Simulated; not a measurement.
# BeGeSb2: the cell at several levels of theory, part 3 of 4

The system is an ordered 4-atom cell of BeGeSb2 on the wurtzite lattice (P3m1), a generated structure that needn't be the ground state.

Plane waves. Earlier steps stand in the parts before.

**4. Relaxing with PBEsol**

It starts from the cell of step 2.

Input file input.yaml:

```yaml
crystal:
  lattice:
    - [4.1680124246, 0.0, 0.0]
    - [-2.0840062123, 3.609604643, 0.0]
    - [0.0, 0.0, 6.9007268975]
  atoms:
    - { symbol: Be, position: [0.3333333333, 0.6666666667, -0.0225705565] }
    - { symbol: Ge, position: [0.6666666667, 0.3333333333, 0.5213472065] }
    - { symbol: Sb, position: [0.3333333333, 0.6666666667, 0.3440324011] }
    - { symbol: Sb, position: [0.6666666667, 0.3333333333, 0.9071909489] }
kpoints:
  mp_grid: { grid: [6, 6, 4] }
hamiltonian:
  xc: pbesol
scf:
  occupations: { method: fermi_dirac, width: 0.02 }
relax:
  f_tol: 0.005
  cell: {}
```

Started as:

```sh
dft run input.yaml --threads 2 --pin off --max-ram 2211MiB --backend cpu --events-out ev --progress --plain --runs-dir out
```

The log of the run:

```text
Warning: RAYON_NUM_THREADS=2 ignored (pool sized by the plan → 2); use --threads N
Engine: dft, x86_64-unknown-linux-gnu
Pseudopotentials: kind: paw
Pseudopotential: Be, paw, valence charge 2, recommended cutoff 420 eV (normal), Be.paw
Pseudopotential: Ge, paw, valence charge 14, recommended cutoff 420 eV (normal), Ge.paw
Pseudopotential: Sb, paw, valence charge 15, recommended cutoff 420 eV (normal), Sb.paw
Functional definition: PBEsol
  exchange = pbesol_x
  correlation = pbesol_c
Crystal: 4 atoms, lattice volume = 103.821 Å³
Basis set: ecut = 420 eV, 2009 PW (Γ), exchange–correlation on 60×60×96 points (8 copies of the dense FFT grid, shifted against one another)
Bands: 28, of which v1, the nominal top of the filled ones, is band 23 counted from 1 (22 counted from 0)
Symmetry: 6 space group operations
Space group: P3m1 (ITA 156), of the structure as read, at distance tolerance 4.7e-5 Å
k-points: 24 of 144 (time reversal used)
Non-local potential: Be, projectors of the file, l = 0: 2, l = 1: 2, l = 2: 1
Non-local potential: Ge, projectors of the file, l = 0: 2, l = 1: 2, l = 2: 3, l = 3: 1
Non-local potential: Sb, projectors of the file, l = 0: 2, l = 1: 2, l = 2: 2, l = 3: 2
PAW form: soft (Blöchl's): semilocal exchange-correlation on the pseudo side does not see the compensation charge
PAW frozen core: Be, regenerated for the run's functional, and the local potential with it (the file was generated under x = pbe(κ = 0.804, μ = 0.2195149727645171), c = pbe(β = 0.06672455060314922))
PAW frozen core: Ge, regenerated for the run's functional, and the local potential with it (the file was generated under x = pbe(κ = 0.804, μ = 0.2195149727645171), c = pbe(β = 0.06672455060314922))
PAW frozen core: Sb, regenerated for the run's functional, and the local potential with it (the file was generated under x = pbe(κ = 0.804, μ = 0.2195149727645171), c = pbe(β = 0.06672455060314922))
PAW one-centre angular grid: Be, 110 points (default); XC on 64 Gauss nodes
PAW one-centre angular grid: Ge, 590 points (default); XC on 64 Gauss nodes
PAW one-centre angular grid: Sb, 590 points (default); XC on 64 Gauss nodes
Initial density: superposition of atomic densities (neutral atoms: chi_scale 0, normalization atom), corrected by the library's trained network
Initial wavefunctions: pseudopotential atomic-orbital guess
Functional: x = pbesol(κ = 0.804, μ = 0.12345679012345678), c = pbesol(β = 0.046)
SCF iter   1: F=—  HF=-17159.533482 eV  |F-HF|=—  |Δ(HF+E_count)|=         —  Δρ=3.32e-3  dr2=4.15e-2  ethr=1.77e-3  ⟨swp⟩=7.5  Hψ=3194  notcnv=0
preconditioner: auto → LDOS  [insulator: Δε(μ)=0.073 eV  Ē_g=7.866 eV  σ=0.020 eV  W_gap=0.70  n_scr=22 (ndim 8)  ℏωp=14.6 eV  f_vac=0.036  D(μ)=1.01/eV (n_scr^D=2)  ε∞_Penn≈4.4  β→1.0]
SCF iter   2: F=—  HF=-17159.521084 eV  |F-HF|=—  |Δ(HF+E_count)|=   1.24e-2  Δρ=1.53e-3  dr2=5.35e-3  ethr=9.03e-5  ⟨swp⟩=4.0  Hψ=1617  notcnv=0  defer=16
SCF iter   3: F=—  HF=-17159.520638 eV  |F-HF|=—  |Δ(HF+E_count)|=   4.46e-4  Δρ=1.03e-3  dr2=4.77e-3  ethr=1.16e-5  ⟨swp⟩=3.0  Hψ=1331  notcnv=0  defer=16
SCF iter   4: F=—  HF=-17159.519544 eV  |F-HF|=—  |Δ(HF+E_count)|=   1.09e-3  Δρ=2.60e-4  dr2=8.31e-5  ethr=1.04e-5  ⟨swp⟩=2.1  Hψ=902  notcnv=0  defer=16
SCF iter   5: F=—  HF=-17159.519523 eV  |F-HF|=—  |Δ(HF+E_count)|=   2.09e-5  Δρ=6.09e-5  dr2=9.60e-6  ethr=1.81e-7  ⟨swp⟩=2.0  Hψ=971  notcnv=0  defer=16
SCF iter   6: F=—  HF=-17159.519521 eV  |F-HF|=—  |Δ(HF+E_count)|=   1.60e-6  Δρ=1.77e-5  dr2=3.61e-7  ethr=2.09e-8  ⟨swp⟩=2.0  Hψ=966  notcnv=0  defer=16
SCF iter   7: F=-17159.519521 eV  HF=-17159.519521 eV  |F-HF|=3.86e-9  |Δ(HF+E_count)|=   1.11e-7  Δρ=4.26e-6  dr2=2.27e-8  ethr=2.17e-10  ⟨swp⟩=5.0  Hψ=2533  notcnv=0
SCF 1 converged in 7 iterations: F = -17159.519521 eV  dr2 = 2.27e-8
relax step   1: F+E_penalty+E_count = -17159.51952140 eV  Δ(F+E_penalty+E_count) = +0.000e0 eV  max|allowed force component| = 8.276e-2 eV/Å  Δτ_max = 0.0000 Å  P = -2.110 GPa  Ω = 103.821 Å³  (7 SCF iters, dr2 threshold 1.00e-7 eV, accepted)
Crystal: 4 atoms, lattice volume = 97.330 Å³
Basis set: ecut = 420 eV, 1919 PW (Γ), exchange–correlation on 60×60×96 points (8 copies of the dense FFT grid, shifted against one another)
Initial density: handed on by an earlier stage of this run
Initial wavefunctions: those handed on with the density
iter 1 solved again at ethr=8.17e-5 eV; its pass at ethr=3.10e-3 eV (dr2=3.76e-2 eV) is discarded
SCF iter   1: F=—  HF=-17159.545616 eV  |F-HF|=—  |Δ(HF+E_count)|=         —  Δρ=3.66e-3  dr2=3.84e-2  ethr=8.17e-5  ⟨swp⟩=1.8  Hψ=3704  notcnv=0
preconditioner: auto → LDOS  [metal: Δε(μ)=0.033 eV  Ē_g=8.157 eV  σ=0.020 eV  W_gap=0.35  n_scr=22 (ndim 8)  ℏωp=15.1 eV  f_vac=0.019  D(μ)=1.28/eV (n_scr^D=2)  β→1.0]
SCF iter   2: F=—  HF=-17159.535710 eV  |F-HF|=—  |Δ(HF+E_count)|=   9.91e-3  Δρ=9.01e-4  dr2=1.44e-3  ethr=8.17e-5  ⟨swp⟩=3.0  Hψ=993  notcnv=0
SCF iter   3: F=—  HF=-17159.535595 eV  |F-HF|=—  |Δ(HF+E_count)|=   1.16e-4  Δρ=3.55e-4  dr2=3.42e-4  ethr=3.13e-6  ⟨swp⟩=2.0  Hψ=1104  notcnv=0
SCF iter   4: F=—  HF=-17159.535506 eV  |F-HF|=—  |Δ(HF+E_count)|=   8.88e-5  Δρ=1.40e-4  dr2=4.47e-5  ethr=7.43e-7  ⟨swp⟩=2.0  Hψ=1102  notcnv=0
SCF iter   5: F=—  HF=-17159.535492 eV  |F-HF|=—  |Δ(HF+E_count)|=   1.41e-5  Δρ=3.02e-5  dr2=1.25e-6  ethr=9.72e-8  ⟨swp⟩=2.0  Hψ=1102  notcnv=0
SCF iter   6: F=-17159.535491 eV  HF=-17159.535491 eV  |F-HF|=1.35e-7  |Δ(HF+E_count)|=   3.76e-7  Δρ=8.26e-6  dr2=1.58e-7  ethr=8.70e-10  ⟨swp⟩=5.0  Hψ=2425  notcnv=0
SCF 2 converged in 6 iterations: F = -17159.535491 eV  dr2 = 1.58e-7
relax step   2: F+E_penalty+E_count = -17159.53549117 eV  Δ(F+E_penalty+E_count) = -1.597e-2 eV  max|allowed force component| = 1.591e-1 eV/Å  Δτ_max = 0.0086 Å  P = +1.557 GPa  Ω = 97.330 Å³  energy of the carried Pulay correction = +1.162e-3 eV  (6 SCF iters, dr2 threshold 4.00e-7 eV, accepted)
Crystal: 4 atoms, lattice volume = 99.889 Å³
Basis set: ecut = 420 eV, 1967 PW (Γ), exchange–correlation on 60×60×96 points (8 copies of the dense FFT grid, shifted against one another)
iter 1 solved again at ethr=1.55e-5 eV; its pass at ethr=3.10e-3 eV (dr2=7.11e-3 eV) is discarded
SCF iter   1: F=—  HF=-17159.549525 eV  |F-HF|=—  |Δ(HF+E_count)|=         —  Δρ=1.51e-3  dr2=7.25e-3  ethr=1.55e-5  ⟨swp⟩=1.5  Hψ=3675  notcnv=0
preconditioner: auto → LDOS  [insulator: Δε(μ)=0.096 eV  Ē_g=8.024 eV  σ=0.020 eV  W_gap=0.77  n_scr=22 (ndim 8)  ℏωp=14.9 eV  f_vac=0.030  D(μ)=0.77/eV (n_scr^D=2)  ε∞_Penn≈4.4  β→1.0]
SCF iter   2: F=—  HF=-17159.547694 eV  |F-HF|=—  |Δ(HF+E_count)|=   1.83e-3  Δρ=4.52e-4  dr2=3.15e-4  ethr=1.55e-5  ⟨swp⟩=2.6  Hψ=962  notcnv=0
SCF iter   3: F=—  HF=-17159.547643 eV  |F-HF|=—  |Δ(HF+E_count)|=   5.15e-5  Δρ=1.28e-4  dr2=4.17e-5  ethr=6.85e-7  ⟨swp⟩=2.0  Hψ=994  notcnv=0
SCF iter   4: F=—  HF=-17159.547631 eV  |F-HF|=—  |Δ(HF+E_count)|=   1.14e-5  Δρ=5.95e-5  dr2=1.32e-5  ethr=9.06e-8  ⟨swp⟩=2.2  Hψ=1192  notcnv=0
SCF iter   5: F=-17159.547628 eV  HF=-17159.547628 eV  |F-HF|=5.41e-7  |Δ(HF+E_count)|=   3.06e-6  Δρ=1.69e-5  dr2=3.21e-7  ethr=8.70e-10  ⟨swp⟩=3.9  Hψ=2997  notcnv=0
SCF 3 converged in 5 iterations: F = -17159.547628 eV  dr2 = 3.21e-7
relax step   3: F+E_penalty+E_count = -17159.54762756 eV  Δ(F+E_penalty+E_count) = -1.214e-2 eV  max|allowed force component| = 3.152e-2 eV/Å  Δτ_max = 0.0097 Å  P = -0.085 GPa  Ω = 99.889 Å³  energy of the carried Pulay correction = +6.949e-4 eV  (5 SCF iters, dr2 threshold 4.00e-7 eV, accepted)
Crystal: 4 atoms, lattice volume = 99.827 Å³
iter 1 solved again at ethr=1.91e-7 eV; its pass at ethr=3.10e-3 eV (dr2=8.80e-5 eV) is discarded
SCF iter   1: F=—  HF=-17159.547777 eV  |F-HF|=—  |Δ(HF+E_count)|=         —  Δρ=2.23e-4  dr2=1.01e-4  ethr=1.91e-7  ⟨swp⟩=2.2  Hψ=3563  notcnv=0
preconditioner: auto → LDOS  [insulator: Δε(μ)=0.133 eV  Ē_g=8.035 eV  σ=0.020 eV  W_gap=0.85  n_scr=22 (ndim 8)  ℏωp=14.9 eV  f_vac=0.028  D(μ)=0.67/eV (n_scr^D=2)  ε∞_Penn≈4.4  β→1.0]
SCF iter   2: F=—  HF=-17159.547756 eV  |F-HF|=—  |Δ(HF+E_count)|=   2.13e-5  Δρ=1.01e-4  dr2=2.54e-5  ethr=1.91e-7  ⟨swp⟩=2.0  Hψ=1222  notcnv=0
SCF iter   3: F=—  HF=-17159.547762 eV  |F-HF|=—  |Δ(HF+E_count)|=   6.03e-6  Δρ=4.75e-5  dr2=8.96e-6  ethr=5.52e-8  ⟨swp⟩=2.0  Hψ=1222  notcnv=0
SCF iter   4: F=—  HF=-17159.547760 eV  |F-HF|=—  |Δ(HF+E_count)|=   2.13e-6  Δρ=1.00e-5  dr2=1.40e-7  ethr=1.95e-8  ⟨swp⟩=2.0  Hψ=1172  notcnv=0
SCF iter   5: F=-17159.547760 eV  HF=-17159.547760 eV  |F-HF|=1.46e-9  |Δ(HF+E_count)|=   5.16e-8  Δρ=2.13e-6  dr2=3.89e-9  ethr=1.98e-10  ⟨swp⟩=5.0  Hψ=2478  notcnv=0
SCF 4 converged in 5 iterations: F = -17159.547760 eV  dr2 = 3.89e-9
relax step   4: F+E_penalty+E_count = -17159.54776002 eV  Δ(F+E_penalty+E_count) = -1.325e-4 eV  max|allowed force component| = 1.881e-2 eV/Å  Δτ_max = 0.0035 Å  P = -0.021 GPa  Ω = 99.827 Å³  energy of the carried Pulay correction = +7.059e-4 eV  (5 SCF iters, dr2 threshold 9.09e-8 eV, accepted)
Crystal: 4 atoms, lattice volume = 99.775 Å³
iter 1 solved again at ethr=1.51e-8 eV; its pass at ethr=3.10e-3 eV (dr2=6.96e-6 eV) is discarded
SCF iter   1: F=—  HF=-17159.547792 eV  |F-HF|=—  |Δ(HF+E_count)|=         —  Δρ=7.84e-5  dr2=7.73e-6  ethr=1.51e-8  ⟨swp⟩=2.5  Hψ=3478  notcnv=0
preconditioner: auto → LDOS  [insulator: Δε(μ)=0.133 eV  Ē_g=8.035 eV  σ=0.020 eV  W_gap=0.84  n_scr=22 (ndim 8)  ℏωp=14.9 eV  f_vac=0.027  D(μ)=0.67/eV (n_scr^D=2)  ε∞_Penn≈4.4  β→1.0]
SCF iter   2: F=—  HF=-17159.547802 eV  |F-HF|=—  |Δ(HF+E_count)|=   9.81e-6  Δρ=2.42e-5  dr2=1.21e-6  ethr=1.51e-8  ⟨swp⟩=2.1  Hψ=910  notcnv=0
SCF iter   3: F=—  HF=-17159.547802 eV  |F-HF|=—  |Δ(HF+E_count)|=   3.19e-7  Δρ=9.14e-6  dr2=3.04e-7  ethr=2.63e-9  ⟨swp⟩=2.0  Hψ=1212  notcnv=0
SCF iter   4: F=—  HF=-17159.547802 eV  |F-HF|=—  |Δ(HF+E_count)|=   6.95e-8  Δρ=3.13e-6  dr2=2.65e-8  ethr=6.61e-10  ⟨swp⟩=2.0  Hψ=1102  notcnv=0
SCF iter   5: F=-17159.547802 eV  HF=-17159.547802 eV  |F-HF|=2.11e-10  |Δ(HF+E_count)|=   6.98e-9  Δρ=6.21e-7  dr2=4.44e-10  ethr=4.81e-11  ⟨swp⟩=4.6  Hψ=2076  notcnv=0
SCF 5 converged in 5 iterations: F = -17159.547802 eV  dr2 = 4.44e-10
relax step   5: F+E_penalty+E_count = -17159.54780154 eV  Δ(F+E_penalty+E_count) = -4.153e-5 eV  max|allowed force component| = 4.331e-4 eV/Å  Δτ_max = 0.0014 Å  P = -0.001 GPa  Ω = 99.775 Å³  energy of the carried Pulay correction = +7.153e-4 eV  (5 SCF iters, dr2 threshold 2.21e-8 eV, accepted)
Initial wavefunctions: pseudopotential atomic-orbital guess (no wavefunctions were taken with the density)
iter 1 solved again at ethr=1.28e-6 eV; its pass at ethr=3.10e-3 eV (dr2=5.89e-4 eV) is discarded
SCF iter   1: F=—  HF=-17159.547049 eV  |F-HF|=—  |Δ(HF+E_count)|=         —  Δρ=3.19e-5  dr2=1.45e-7  ethr=1.28e-6  ⟨swp⟩=2.9  Hψ=4652  notcnv=0
eigensolver tolerance schedule: the retry pair's looser diagonalisation over-reported the residual by 4074.37 of it (diagonalisation noise at an unbounded share of the residual, at the tolerance the schedule requests for it); recorded, not acted on — ethr = c·dr2/N_el stays at c = 1.0e-1
preconditioner: auto → LDOS  [insulator: Δε(μ)=0.133 eV  Ē_g=8.035 eV  σ=0.020 eV  W_gap=0.84  n_scr=22 (ndim 8)  ℏωp=14.9 eV  f_vac=0.028  D(μ)=0.67/eV (n_scr^D=2)  ε∞_Penn≈4.4  β→1.0]
SCF iter   2: F=—  HF=-17159.547064 eV  |F-HF|=—  |Δ(HF+E_count)|=   1.52e-5  Δρ=1.01e-5  dr2=7.06e-8  ethr=3.14e-10  ⟨swp⟩=3.0  Hψ=1360  notcnv=0
SCF iter   3: F=—  HF=-17159.547064 eV  |F-HF|=—  |Δ(HF+E_count)|=   7.12e-8  Δρ=4.35e-6  dr2=3.67e-8  ethr=1.54e-10  ⟨swp⟩=2.8  Hψ=1303  notcnv=0
SCF iter   4: F=—  HF=-17159.547064 eV  |F-HF|=—  |Δ(HF+E_count)|=   1.82e-8  Δρ=1.38e-6  dr2=2.59e-9  ethr=7.97e-11  ⟨swp⟩=2.0  Hψ=982  notcnv=0
SCF iter   5: F=—  HF=-17159.547064 eV  |F-HF|=—  |Δ(HF+E_count)|=   1.83e-9  Δρ=2.69e-7  dr2=7.66e-11  ethr=5.62e-12  ⟨swp⟩=2.0  Hψ=1006  notcnv=0
SCF iter   6: F=-17159.547064 eV  HF=-17159.547064 eV  |F-HF|=7.28e-12  |Δ(HF+E_count)|=  2.18e-11  Δρ=9.04e-8  dr2=3.80e-12  ethr=1.00e-12  ⟨swp⟩=5.0  Hψ=2373  notcnv=0
SCF 6 converged in 6 iterations: F = -17159.547064 eV  dr2 = 3.80e-12
relax step   6: F+E_penalty+E_count = -17159.54706392 eV  Δ(F+E_penalty+E_count) = +7.376e-4 eV  max|allowed force component| = 3.992e-4 eV/Å  Δτ_max = 0.0000 Å  P = +0.001 GPa  Ω = 99.775 Å³  stress off target by 4.50e-3 GPa  SCF on the basis re-selected at this cell (its energy is not comparable with the rows above)  (6 SCF iters)
basis re-selected at this cell: Δ(F+E_penalty+E_count) = +7.376e-4 eV, ΔP = +0.002 GPa vs the last step (what re-selecting the basis moved, of the pressure what is left beyond the Pulay correction that the steps carried, after the strain that the cell walked since its last selection, with what the two solves' SCF thresholds leave and, on support functions, any second-order correction that the steps lacked; it is no measure of the basis error at this ecutwfc). This SCF's stress stands 4.50e-3 GPa from its target on what of the cell is left free (relax.cell.stress_tol is 5.00e-2 GPa) and its largest allowed force component is 3.99e-4 eV/Å (relax.f_tol is 5.00e-3 eV/Å): within both
SCF converged after 6 iterations
Free energy (F): -17159.547064 eV
Harris-Foulkes:  -17159.547064 eV  (|F-HF|=7.28e-12)
Internal energy: -17159.546069 eV  (E = F + TS)
E sigma→0 (E₀):  -17159.546566 eV
Entropy (-TS):   -0.000995 eV (-0.249 meV/atom)
Fermi energy:    8.024466 eV
--- Per-component energies (eV) ---
  E_band       = -538.627632
  E_kinetic    = 545.984739
  E_local      = -6207.277691  (includes V_loc(G=0)·N_el)
  E_nonlocal   = 1154.216378
  E_hartree    = 2775.924392
  E_xc         = -368.375933
  E_vxc        = -277.351018  (∫ρ·V_xc dr)
  E_paw        = -11037.461989  (= ΣΔE_a)
  E_vpaw       = -1306.049139  (= ΣTr[D̂ρ^β])
  E_aug_tail   = 0.000301  (compensation charges beyond the density's cutoff)
  E_ewald      = -4024.147447
  E_core_change = 1.591182  (= ΣΔE_core)
  E_smearing   = -0.000995  (= −TS)
  E_closure    = -0.000000  (closes the sum)
  Σ components = -17159.547064   (vs F -17159.547064, Δ=0.00e0)
--- Forces (eV/Å), atoms counted from 1 ---
  atom   1  Be     0.00000000     0.00000000    -0.00003721
  atom   2  Ge    -0.00000000    -0.00000000    -0.00000351
  atom   3  Sb     0.00000000     0.00000000     0.00039901
  atom   4  Sb    -0.00000000     0.00000000    -0.00035899
  max |Σ_I F_I| component: 7.08e-7 eV/Å
--- Stress (GPa, compression-positive) ---
       -0.000726      -0.000000       0.000000
        0.000000      -0.000726       0.000000
        0.000000       0.000000       0.004500
  P = ⅓ Tr σ = 0.0010 GPa (0.010 kbar)
--- Relaxed structure (5 steps of the walk, 5 accepted, 1 SCFs on fresh bases) ---
  F+E_penalty+E_count = -17159.54706392 eV   max|allowed force component| = 3.992e-4 eV/Å   (the final SCF, on the basis selected at the relaxed cell)
  cell:  # Å, volume = 99.7751 Å³
    - [4.115049990121823, -1.9600038067502218e-18, 4.130163167257314e-18]
    - [-2.0575249950609114, 3.563737829288401, -2.06508158362866e-18]
    - [6.838062163901308e-18, -1.0539255548143893e-32, 6.803638242085177]
  atoms:
    - { symbol: Be, position: [0.33333333333333326, 0.6666666666666666, -0.0223384606318311] }
    - { symbol: Ge, position: [0.6666666666666666, 0.3333333333333333, 0.5214483305068691] }
    - { symbol: Sb, position: [0.33333333333333326, 0.6666666666666666, 0.3436198624225605] }
    - { symbol: Sb, position: [0.6666666666666666, 0.3333333333333333, 0.9072702677024014] }
```

Run time: 42 s. Hardware: 2 threads of Intel Xeon at 2.50GHz (Skylake/Cascade Lake), shared host; peak memory 0.41 GiB.

The steps:

```tsv
step	energy change (meV/atom)	largest force (eV/Å)	pressure (GPa)	volume (Å³/atom)
1	0.0	0.0828	-2.11	25.955
2	-4.0	0.1591	1.56	24.333
3	-7.0	0.0315	-0.09	24.972
4	-7.1	0.0188	-0.02	24.957
5	-7.1	0.0004	0.00	24.944
6	-6.9	0.0004	0.00	24.944
```

Step 6 solves the same cell on a plane-wave basis chosen anew, so the energy can jump there without a move.

The table lists every geometry solved, with passes on a fresh basis, whose energies don't compare exactly with the rows above.

|  | before | after | change |
| --- | --- | --- | --- |
| a (Å) | 4.168 | 4.115 | -1.27 % |
| c (Å) | 6.901 | 6.804 | -1.41 % |
| volume (Å³/atom) | 25.955 | 24.944 | -3.90 % |
| shortest distance (Å) | 2.455 | 2.424 | -1.27 % |
| space group | P3m1 | P3m1 | same |

(Part 3 of 4 ends here.)
